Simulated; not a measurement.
# Cd4Se3S: further runs on a relaxed guess

This session takes a relaxed cell of Cd4Se3S and sets out to locate the band edges and the effective masses.

Program: an electronic-structure code. Level of theory: DFT PBE, scalar-relativistic, plane waves, PAW. These are calculated values, not measurements.

1 further run of the same task is left out (set aside as unsound or not needed). Runs told in other sessions of the task aren't counted.

## (1) Starting point

Symmetry: P3m1, No. 156, trigonal system. Conventional cell: a = 4.335 Å, b = 4.335 Å, c = 14.154 Å, α = 90.00°, β = 90.00°, γ = 120.00°. Cd (site symmetry 3m) is surrounded by 3 S at 2.61 Å and 1 Se at 2.69 Å. Around Cd (site symmetry 3m) lie 4 Se at 2.67 to 2.68 Å. Cd (site symmetry 3m) has 4 Se at 2.67 to 2.69 Å in its first shell of neighbours. Around Cd (site symmetry 3m) lie 1 S at 2.57 Å and 3 Se at 2.67 Å. Se (site symmetry 3m) is surrounded by 4 Cd at 2.67 to 2.69 Å. Se (site symmetry 3m) is surrounded by 4 Cd at 2.67 to 2.68 Å. S (site symmetry 3m) has 4 Cd at 2.57 to 2.61 Å in its first shell of neighbours.

Coordinates:

```cif
data_structure
_symmetry_space_group_name_H-M 'P3m1'
_symmetry_Int_Tables_number 156
_cell_length_a 4.3349
_cell_length_b 4.3349
_cell_length_c 14.1542
_cell_angle_alpha 90.000
_cell_angle_beta 90.000
_cell_angle_gamma 120.000
_cell_volume 230.34
loop_
_atom_site_label
_atom_site_type_symbol
_atom_site_symmetry_multiplicity
_atom_site_Wyckoff_symbol
_atom_site_fract_x
_atom_site_fract_y
_atom_site_fract_z
_atom_site_occupancy
Cd1 Cd 1 c 0.66667 0.33333 0.99217 1
Cd2 Cd 1 c 0.66667 0.33333 0.50239 1
Cd3 Cd 1 a 0.00000 0.00000 0.24737 1
Cd4 Cd 1 a 0.00000 0.00000 0.75754 1
Se1 Se 1 c 0.66667 0.33333 0.18220 1
Se2 Se 1 c 0.66667 0.33333 0.69206 1
Se3 Se 1 a 0.00000 0.00000 0.43708 1
S1 S 1 a 0.00000 0.00000 0.93919 1
```

The cell was relaxed beforehand at this level, from a generated guess; it needn't be the stable form of this composition. At a tolerance of 0.02 Å it has space group P3m1 (No. 156); it has 28.79 Å³/atom, an uncorrected energy of -0.63 eV/atom over the elements and, on its mesh, gap 0.59 eV.

## (2) Seeking the band edges over the whole zone

The input, input.yaml:

```yaml
crystal:
  lattice:
    - [4.3348616188, 0.0, 0.0]
    - [-2.1674308094, 3.7541002837, 0.0]
    - [0.0, 0.0, 14.1542426]
  atoms:
    - { symbol: Cd, position: [0.6666666667, 0.3333333333, 0.992167] }
    - { symbol: Cd, position: [0.6666666667, 0.3333333333, 0.50239] }
    - { symbol: Cd, position: [0.0, 0.0, 0.247371] }
    - { symbol: Cd, position: [0.0, 0.0, 0.757537] }
    - { symbol: Se, position: [0.6666666667, 0.3333333333, 0.182202] }
    - { symbol: Se, position: [0.6666666667, 0.3333333333, 0.69206] }
    - { symbol: Se, position: [0.0, 0.0, 0.437081] }
    - { symbol: S, position: [0.0, 0.0, 0.939191] }
basis:
  ecutwfc: 420
kpoints:
  mp_grid: { grid: [12, 12, 4] }
  band_path: { path: [VBM, CBM], npoints: 2 }
hamiltonian:
  xc: pbe
scf:
  occupations: { method: gaussian, width: 0.02 }
output:
  forces: false
  stress: false
  eigenvalues: true
checkpoint:
  read: start.run
  write: ck
  compress: false
  write_wavefunctions: false
  write_every: 100000
```

Run with:

```sh
> dft run input.yaml --threads 4 --pin off --max-ram 8192MiB --backend cpu --events-out ev --progress --plain --runs-dir out
```

Standard output:

```text
[... 45 lines left out ...]
SCF converged after 3 iterations
Free energy (F): -50332.169756 eV
Harris-Foulkes:  -50332.169756 eV  (|F-HF|=9.79e-9)
Internal energy: -50332.169756 eV  (E = F + TS)
E sigma→0 (E₀):  -50332.169756 eV
Fermi energy:    6.972558 eV
--- Per-component energies (eV) ---
  E_band       = -3260.229372
  E_kinetic    = 2479.149859
  E_local      = -24158.450824  (includes V_loc(G=0)·N_el)
  E_nonlocal   = -1624.283939
  E_hartree    = 11409.939126
  E_xc         = -1114.932483
  E_vxc        = -1266.023360  (∫ρ·V_xc dr)
  E_paw        = -22668.574388  (= ΣΔE_a)
  E_vpaw       = -1510.501412  (= ΣTr[D̂ρ^β])
  E_aug_tail   = -0.001806  (compensation charges beyond the density's cutoff)
  E_ewald      = -14655.015301
  E_smearing   = -0.000000  (= −TS)
  E_closure    = 0.000000  (closes the sum)
  Σ components = -50332.169756   (vs F -50332.169756, Δ=0.00e0)
--- Band table (eV; the first three rows and the last of 69) ---
  k-point 0: bands = ["-94.9130", "-94.8510", "-94.8322", "-94.8290", "-55.9927", "-55.9786", "-55.9786", "-55.9199", "-55.9199", "-55.9198", "-55.9032", "-55.9032", "-55.9010", "-55.9010", "-55.9009", "-55.8894", "-39.8676", "-39.8645", "-39.8644", "-39.8644", "-39.8618", "-39.8618", "-39.8591", "-39.8591", "-39.8573", "-39.8573", "-39.8403", "-39.8377", "-39.8377", "-39.8334", "-39.8334", "-5.6453", "-5.4870", "-5.4507", "-5.2820", "-1.1344", "-1.1344", "-1.1030", "-1.0626", "-1.0626", "-1.0394", "-1.0394", "-1.0157", "-1.0157", "-0.9292", "-0.8902", "-0.8214", "-0.8214", "-0.7664", "-0.7664", "-0.7386", "-0.7386", "-0.7256", "-0.7256", "-0.4867", "2.5263", "4.0651", "4.1526", "5.7462", "5.7462", "6.2172", "6.2172", "6.3878", "6.3878", "6.5392", "6.6763", "6.6763", "7.2683", "8.8047", "9.0279", "9.0665", "12.3202", "12.5160", "12.6111", "12.6111", "12.9592", "12.9592", "12.9634", "13.0301", "13.0301", "13.7111"]
  k-point 1: bands = ["-94.9130", "-94.8510", "-94.8322", "-94.8290", "-55.9927", "-55.9786", "-55.9786", "-55.9199", "-55.9199", "-55.9198", "-55.9032", "-55.9032", "-55.9010", "-55.9010", "-55.9009", "-55.8894", "-39.8676", "-39.8645", "-39.8644", "-39.8644", "-39.8618", "-39.8618", "-39.8591", "-39.8591", "-39.8573", "-39.8573", "-39.8403", "-39.8377", "-39.8377", "-39.8334", "-39.8334", "-5.6331", "-5.5352", "-5.4050", "-5.2917", "-1.1344", "-1.1344", "-1.0944", "-1.0643", "-1.0643", "-1.0355", "-1.0355", "-1.0180", "-1.0180", "-0.9988", "-0.8209", "-0.8209", "-0.7890", "-0.7680", "-0.7680", "-0.7365", "-0.7365", "-0.7265", "-0.7265", "-0.5349", "2.6532", "3.5077", "4.7635", "5.7511", "5.7511", "6.1080", "6.1802", "6.1802", "6.4389", "6.4389", "6.6571", "6.6571", "7.6801", "8.6965", "8.9332", "9.0904", "12.2422", "12.6280", "12.6280", "12.7490", "12.8224", "12.8224", "12.9389", "13.2136", "13.2136", "13.6363"]
  k-point 2: bands = ["-94.9130", "-94.8510", "-94.8322", "-94.8290", "-55.9927", "-55.9786", "-55.9786", "-55.9199", "-55.9199", "-55.9198", "-55.9032", "-55.9032", "-55.9010", "-55.9010", "-55.9009", "-55.8894", "-39.8676", "-39.8645", "-39.8644", "-39.8644", "-39.8618", "-39.8618", "-39.8591", "-39.8591", "-39.8573", "-39.8573", "-39.8403", "-39.8377", "-39.8377", "-39.8334", "-39.8334", "-5.6095", "-5.5762", "-5.3730", "-5.3062", "-1.1344", "-1.1344", "-1.0775", "-1.0656", "-1.0656", "-1.0414", "-1.0304", "-1.0304", "-1.0217", "-1.0217", "-0.8204", "-0.8204", "-0.7695", "-0.7695", "-0.7340", "-0.7340", "-0.7280", "-0.7280", "-0.6661", "-0.6400", "2.9719", "3.0343", "5.3903", "5.4936", "5.7563", "5.7563", "6.1522", "6.1522", "6.4887", "6.4887", "6.6302", "6.6302", "8.2124", "8.3110", "8.9209", "9.0796", "12.2904", "12.6165", "12.6614", "12.6614", "12.7370", "12.7370", "13.3634", "13.4158", "13.4158", "13.4749"]
  k-point 68: bands = ["-94.9130", "-94.8510", "-94.8321", "-94.8290", "-55.9927", "-55.9787", "-55.9787", "-55.9200", "-55.9200", "-55.9198", "-55.9033", "-55.9033", "-55.9011", "-55.9011", "-55.9009", "-55.8894", "-39.8675", "-39.8645", "-39.8645", "-39.8644", "-39.8618", "-39.8618", "-39.8591", "-39.8591", "-39.8572", "-39.8572", "-39.8403", "-39.8378", "-39.8377", "-39.8334", "-39.8334", "-5.2436", "-5.2368", "-5.2177", "-5.1637", "-1.0382", "-0.9977", "-0.9898", "-0.9549", "-0.9282", "-0.9173", "-0.9036", "-0.8843", "-0.8299", "-0.8180", "-0.7836", "-0.7783", "-0.7750", "-0.7732", "-0.7514", "-0.7493", "-0.3804", "-0.3766", "-0.3748", "-0.3719", "2.7944", "2.9099", "2.9428", "2.9609", "3.8673", "4.0673", "4.8229", "4.9306", "5.0978", "5.2647", "5.2906", "5.3234", "10.6747", "10.8100", "10.9025", "10.9555", "11.3674", "11.5606", "12.5559", "13.1200", "13.1700", "13.1905", "13.1974", "13.4566", "15.0000", "15.2118"]
```

Run time: 1.7 min. Hardware: 4 threads of Arm Neoverse N1, shared host; peak memory 1.2 GiB.

start.run is the saved state of the run that this one goes on from.

## (3) Eigenvalues a small step from each edge

input.yaml: that of step 2 with these lines changed.

```diff
@@ -18,3 +18,2 @@
   mp_grid: { grid: [12, 12, 4] }
-  band_path: { path: [VBM, CBM], npoints: 2 }
 hamiltonian:
@@ -27,2 +26,35 @@
   eigenvalues: true
+  eigenstates:
+    kpoints:
+      - [0.0, 0.0, 0.0]
+      - [0.013798293, -0.006899147, 0.0]
+      - [-0.013798293, 0.006899147, 0.0]
+      - [0.0, 0.011949672, 0.0]
+      - [0.0, -0.011949672, 0.0]
+      - [0.0, 0.0, 0.045054354]
+      - [0.0, 0.0, -0.045054354]
+      - [0.009756867, 0.003571261, 0.0]
+      - [-0.009756867, -0.003571261, 0.0]
+      - [0.009756867, -0.004878433, 0.031858239]
+      - [-0.009756867, 0.004878433, -0.031858239]
+      - [0.0, 0.008449694, 0.031858239]
+      - [0.0, -0.008449694, -0.031858239]
+      - [0.007966448, 0.002915922, 0.026012143]
+      - [-0.007966448, -0.002915922, -0.026012143]
+      - [0.0, 0.0, 0.0]
+      - [0.013798293, -0.006899147, 0.0]
+      - [-0.013798293, 0.006899147, 0.0]
+      - [0.0, 0.011949672, 0.0]
+      - [0.0, -0.011949672, 0.0]
+      - [0.0, 0.0, 0.045054354]
+      - [0.0, 0.0, -0.045054354]
+      - [0.009756867, 0.003571261, 0.0]
+      - [-0.009756867, -0.003571261, 0.0]
+      - [0.009756867, -0.004878433, 0.031858239]
+      - [-0.009756867, 0.004878433, -0.031858239]
+      - [0.0, 0.008449694, 0.031858239]
+      - [0.0, -0.008449694, -0.031858239]
+      - [0.007966448, 0.002915922, 0.026012143]
+      - [-0.007966448, -0.002915922, -0.026012143]
+    e_range: [-2.09205, 2.09205]
 checkpoint:
```

Run with:

```sh
> dft run input.yaml --threads 4 --pin off --max-ram 8192MiB --backend cpu --events-out ev --progress --plain --runs-dir out
```

Standard output:

```text
Warning: checkpoint.read: basis.xc_grid differs: saved 2, current 1 (points along each axis for each point of the dense box; where the key is left out runs that use forces, runs that use the stress, dielectric runs by a finite field, finite-displacement phonons, runs of phonons.displacement_patterns under a GGA or a meta-GGA, phonons by method: dfpt, dielectric runs by the response, runs on support functions, runs on PAW files under a meta-GGA or a hybrid on one, runs at kind: all_electron or under a hybrid on a GGA, runs under a text's formulas of a gradient, and runs on PAW files that evaluate rPW86 or Becke's exchange or LYP's correlation can take a finer level, which can go by the root key accuracy; a number is taken as typed: the saved number, typed, holds this deck to the state's level, where the deck is accepted there); the SCF iterates at this deck's level from the saved density; a trajectory continued from that state goes on on another energy surface; basis.xc_grid: 2, typed and accepted, keeps it on the saved one
Warning: RAYON_NUM_THREADS=4 ignored (pool sized by the plan → 4); use --threads N
Engine: dft, aarch64-unknown-linux-gnu
Pseudopotentials: kind: paw
Pseudopotential: Cd, paw, valence charge 20, recommended cutoff 420 eV (normal), Cd.paw
Pseudopotential: Se, paw, valence charge 16, recommended cutoff 420 eV (normal), Se.paw
Pseudopotential: S, paw, valence charge 6, recommended cutoff 420 eV (normal), S.paw
Functional definition: PBE
  parameter kappa = 0.804
  parameter beta = 0.06672455060314922
  exchange = pbe_x(kappa = kappa, mu = beta*pi^2/3)
  correlation = pbe_c(beta = beta)
Crystal: 8 atoms, lattice volume = 230.339 Å³
Basis set: ecut = 420 eV, 4529 PW (Γ)
Bands: 81, of which v1, the nominal top of the filled ones, is band 67 counted from 1 (66 counted from 0)
Symmetry: 6 space group operations
Space group: P3m1 (ITA 156), of the structure as read, at distance tolerance 6.1e-5 Å
k-points: 69 of 576 (time reversal used)
Non-local potential: Cd, projectors of the file, l = 0: 3, l = 1: 2, l = 2: 2, l = 3: 1
Non-local potential: Se, projectors of the file, l = 0: 2, l = 1: 2, l = 2: 3, l = 3: 1
Non-local potential: S, projectors of the file, l = 0: 2, l = 1: 2, l = 2: 2
PAW form: soft (Blöchl's): semilocal exchange-correlation on the pseudo side does not see the compensation charge
PAW one-centre angular grid: Cd, 590 points (default); XC on 64 Gauss nodes
PAW one-centre angular grid: Se, 590 points (default); XC on 64 Gauss nodes
PAW one-centre angular grid: S, 110 points (default); XC on 64 Gauss nodes
Initial density: read from a saved state, or passed on in memory by an earlier SCF of this step, an earlier step, the calling program or the single point that the run made first
Initial wavefunctions: pseudopotential atomic-orbital guess
Functional: x = pbe(κ = 0.804, μ = 0.2195149727645171), c = pbe(β = 0.06672455060314922)
iter 1 solved again at ethr=7.74e-8 eV; its pass at ethr=3.10e-3 eV (dr2=1.04e-4 eV) is discarded
SCF iter   1: F=—  HF=-50332.169520 eV  |F-HF|=—  |Δ(HF+E_count)|=         —  Δρ=3.34e-6  dr2=4.05e-8  ethr=7.74e-8  ⟨swp⟩=3.0  Hψ=34585  notcnv=0
preconditioner: auto → Resta (q_TF=auto, 2.493 Å⁻¹)  ε∞=4.2  [insulator: Δε(μ)=0.592 eV  Ē_g=11.630 eV  σ=0.020 eV  W_gap=1.00  n_scr=64 (ndim 8)  ℏωp=20.8 eV  f_vac=0.199  D(μ)=0.00/eV (n_scr^D=0)  ε∞_Penn≈4.2]
SCF iter   2: F=—  HF=-50332.169756 eV  |F-HF|=—  |Δ(HF+E_count)|=   2.36e-4  Δρ=2.05e-6  dr2=1.58e-8  ethr=3.02e-11  ⟨swp⟩=5.0  Hψ=17742  notcnv=0
SCF iter   3: F=-50332.169756 eV  HF=-50332.169756 eV  |F-HF|=9.79e-9  |Δ(HF+E_count)|=   3.59e-8  Δρ=9.09e-7  dr2=3.89e-9  ethr=1.18e-11  ⟨swp⟩=1.0  Hψ=13465  notcnv=0
SCF 1 converged in 3 iterations: F = -50332.169756 eV  dr2 = 3.89e-9
NSCF: frozen V_eff on 30 k-points
SCF converged after 3 iterations
Free energy (F): -50332.169756 eV
Harris-Foulkes:  -50332.169756 eV  (|F-HF|=9.79e-9)
Internal energy: -50332.169756 eV  (E = F + TS)
E sigma→0 (E₀):  -50332.169756 eV
Fermi energy:    6.972558 eV
--- Per-component energies (eV) ---
  E_band       = -3260.229372
  E_kinetic    = 2479.149859
  E_local      = -24158.450824  (includes V_loc(G=0)·N_el)
  E_nonlocal   = -1624.283939
  E_hartree    = 11409.939126
  E_xc         = -1114.932483
  E_vxc        = -1266.023360  (∫ρ·V_xc dr)
  E_paw        = -22668.574388  (= ΣΔE_a)
  E_vpaw       = -1510.501412  (= ΣTr[D̂ρ^β])
  E_aug_tail   = -0.001806  (compensation charges beyond the density's cutoff)
  E_ewald      = -14655.015301
  E_smearing   = -0.000000  (= −TS)
  E_closure    = 0.000000  (closes the sum)
  Σ components = -50332.169756   (vs F -50332.169756, Δ=0.00e0)
--- Band table (eV; the first three rows and the last of 69) ---
  k-point 0: bands = ["-94.9130", "-94.8510", "-94.8322", "-94.8290", "-55.9927", "-55.9786", "-55.9786", "-55.9199", "-55.9199", "-55.9198", "-55.9032", "-55.9032", "-55.9010", "-55.9010", "-55.9009", "-55.8894", "-39.8676", "-39.8645", "-39.8644", "-39.8644", "-39.8618", "-39.8618", "-39.8591", "-39.8591", "-39.8573", "-39.8573", "-39.8403", "-39.8377", "-39.8377", "-39.8334", "-39.8334", "-5.6453", "-5.4870", "-5.4507", "-5.2820", "-1.1344", "-1.1344", "-1.1030", "-1.0626", "-1.0626", "-1.0394", "-1.0394", "-1.0157", "-1.0157", "-0.9292", "-0.8902", "-0.8214", "-0.8214", "-0.7664", "-0.7664", "-0.7386", "-0.7386", "-0.7256", "-0.7256", "-0.4867", "2.5263", "4.0651", "4.1526", "5.7462", "5.7462", "6.2172", "6.2172", "6.3878", "6.3878", "6.5392", "6.6763", "6.6763", "7.2683", "8.8047", "9.0279", "9.0665", "12.3202", "12.5160", "12.6111", "12.6111", "12.9592", "12.9592", "12.9634", "13.0301", "13.0301", "13.7111"]
  k-point 1: bands = ["-94.9130", "-94.8510", "-94.8322", "-94.8290", "-55.9927", "-55.9786", "-55.9786", "-55.9199", "-55.9199", "-55.9198", "-55.9032", "-55.9032", "-55.9010", "-55.9010", "-55.9009", "-55.8894", "-39.8676", "-39.8645", "-39.8644", "-39.8644", "-39.8618", "-39.8618", "-39.8591", "-39.8591", "-39.8573", "-39.8573", "-39.8403", "-39.8377", "-39.8377", "-39.8334", "-39.8334", "-5.6331", "-5.5352", "-5.4050", "-5.2917", "-1.1344", "-1.1344", "-1.0944", "-1.0643", "-1.0643", "-1.0355", "-1.0355", "-1.0180", "-1.0180", "-0.9988", "-0.8209", "-0.8209", "-0.7890", "-0.7680", "-0.7680", "-0.7365", "-0.7365", "-0.7265", "-0.7265", "-0.5349", "2.6532", "3.5077", "4.7635", "5.7511", "5.7511", "6.1080", "6.1802", "6.1802", "6.4389", "6.4389", "6.6571", "6.6571", "7.6801", "8.6965", "8.9332", "9.0904", "12.2422", "12.6280", "12.6280", "12.7490", "12.8224", "12.8224", "12.9389", "13.2136", "13.2136", "13.6363"]
  k-point 2: bands = ["-94.9130", "-94.8510", "-94.8322", "-94.8290", "-55.9927", "-55.9786", "-55.9786", "-55.9199", "-55.9199", "-55.9198", "-55.9032", "-55.9032", "-55.9010", "-55.9010", "-55.9009", "-55.8894", "-39.8676", "-39.8645", "-39.8644", "-39.8644", "-39.8618", "-39.8618", "-39.8591", "-39.8591", "-39.8573", "-39.8573", "-39.8403", "-39.8377", "-39.8377", "-39.8334", "-39.8334", "-5.6095", "-5.5762", "-5.3730", "-5.3062", "-1.1344", "-1.1344", "-1.0775", "-1.0656", "-1.0656", "-1.0414", "-1.0304", "-1.0304", "-1.0217", "-1.0217", "-0.8204", "-0.8204", "-0.7695", "-0.7695", "-0.7340", "-0.7340", "-0.7280", "-0.7280", "-0.6661", "-0.6400", "2.9719", "3.0343", "5.3903", "5.4936", "5.7563", "5.7563", "6.1522", "6.1522", "6.4887", "6.4887", "6.6302", "6.6302", "8.2124", "8.3110", "8.9209", "9.0796", "12.2904", "12.6165", "12.6614", "12.6614", "12.7370", "12.7370", "13.3634", "13.4158", "13.4158", "13.4749"]
  k-point 68: bands = ["-94.9130", "-94.8510", "-94.8321", "-94.8290", "-55.9927", "-55.9787", "-55.9787", "-55.9200", "-55.9200", "-55.9198", "-55.9033", "-55.9033", "-55.9011", "-55.9011", "-55.9009", "-55.8894", "-39.8675", "-39.8645", "-39.8645", "-39.8644", "-39.8618", "-39.8618", "-39.8591", "-39.8591", "-39.8572", "-39.8572", "-39.8403", "-39.8378", "-39.8377", "-39.8334", "-39.8334", "-5.2436", "-5.2368", "-5.2177", "-5.1637", "-1.0382", "-0.9977", "-0.9898", "-0.9549", "-0.9282", "-0.9173", "-0.9036", "-0.8843", "-0.8299", "-0.8180", "-0.7836", "-0.7783", "-0.7750", "-0.7732", "-0.7514", "-0.7493", "-0.3804", "-0.3766", "-0.3748", "-0.3719", "2.7944", "2.9099", "2.9428", "2.9609", "3.8673", "4.0673", "4.8229", "4.9306", "5.0978", "5.2647", "5.2906", "5.3234", "10.6747", "10.8100", "10.9025", "10.9555", "11.3674", "11.5606", "12.5559", "13.1200", "13.1700", "13.1905", "13.1974", "13.4566", "15.0000", "15.2118"]
```

Wall time 76 s (4 threads of Arm Neoverse N1, shared host); peak memory 1.2 GiB.

The search puts the valence top at k = (0.000, 0.000, 0.000) and the conduction bottom at (0.000, 0.000, 0.000), 0.59 eV apart.

Curvature masses (electron masses; step 0.02 1/Å; n/a where the band is flat or the point is no extremum):

```
 carrier  band     x     y     z  [110]  [101]  [011]  [111]
    hole    67  1.47  1.48  2.25   1.48   1.78   1.79   1.66
    hole    66  0.07  0.07  2.25   0.07   0.15   0.15   0.11
electron    68  0.07  0.07  0.07   0.07   0.07   0.07   0.07
```

Spin-orbit coupling is left out. With atoms this heavy it can split or remix the bands at the edges, so these masses can change.

## (4) Outcome

| quantity | value |
| --- | --- |
| gap over the zone | 0.59 eV, direct |
| valence top, conduction bottom (fractional k) | (0.000, 0.000, 0.000), (0.000, 0.000, 0.000) |
| hole masses | 0.07 to 2.25 m0 along the directions sampled |
| electron masses | 0.07 to 0.07 m0 along the directions sampled |

**Reading.** The curvatures give 0.07 m0 for electrons and 0.07 to 2.25 m0 for holes. These cover the sampled directions only.
